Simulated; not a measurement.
## C₄H₃O (charge -1), SMILES C#CC(=C)[O-]: energies of removing a hydrogen, step by step

With the program through its Python package.

Typed at the interpreter:
```pycon
>>> import dft as az
>>> from ase import Atoms
>>> def total_energy(molecule, charge=0, unpaired=0):
...     calc = molecule.calculation().basis(gaussian="def2-SVP").functional("hf")
...     if charge:
...         calc = calc.charge(charge)
...     if unpaired:
...         calc = calc.spin("collinear", total=unpaired)
...     report = calc.run(threads=1).report
...     if report["published_state_doubts"]:
...         print("  doubts:", report["published_state_doubts"])
...     return report["free_energy_ev"]
...
>>> def without(molecule, index):
...     rest = az.Crystal.molecule()
...     for i, site in enumerate(molecule.cartesian_sites):
...         if i != index:
...             rest = rest.atom(site.symbol, site.position_ang)
...     return rest
...
>>> atoms = Atoms(["C", "C", "C", "C", "O", "H", "H", "H"], positions=[
...     (1.9663, 0.6109, 0.0068),
...     (0.8963, 0.0927, 0.1822),
...     (-0.381, -0.5213, 0.387),
...     (-1.3924, -0.0598, -0.3641),
...     (-0.3718, -1.4242, 1.26),
...     (2.92, 1.0556, -0.1329),
...     (-1.2555, 0.7334, -1.0872),
...     (-2.382, -0.4873, -0.2519),
... ])
>>> geometry = az.Crystal.molecule_from_ase(atoms)
>>> whole = total_energy(geometry, -1)
>>> hydrogen = total_energy(az.Crystal.molecule().atom("H", (0, 0, 0)), 0, 1)
>>> print(f"E(molecule) = {whole:.5f} eV, E(H) = {hydrogen:.5f} eV")
E(molecule) = -6198.74476 eV, E(H) = -13.58606 eV
>>> for index in [5, 7]:
...     radical = total_energy(without(geometry, index), -1, 1)
...     print(f"H{index}: homolysis {96.485332 * (radical + hydrogen - whole):.1f} kJ/mol")
...
H5: homolysis 343.6 kJ/mol
H7: homolysis 399.0 kJ/mol
```

Notes:
- Total energies depend on the basis set; only differences at equal settings carry meaning.
- The geometry is a force-field or estimated start, not a minimum of this method, and the basis set is short of its limit. All parts are taken at fixed geometry, without zero-point energy.
- The expectation value of S² is noticeably off S(S+1) in at least one run, so that state is spin-contaminated.
- Hartree-Fock leaves correlation out, so bond, atomisation and ionisation energies come out well too low.
- Anions want diffuse functions, which this basis lacks.
- Hardware and time: 12 s on 1 thread of Intel(R) Xeon(R) 6975P-C (Granite Rapids), on a shared host, peak memory 0.26 GiB.
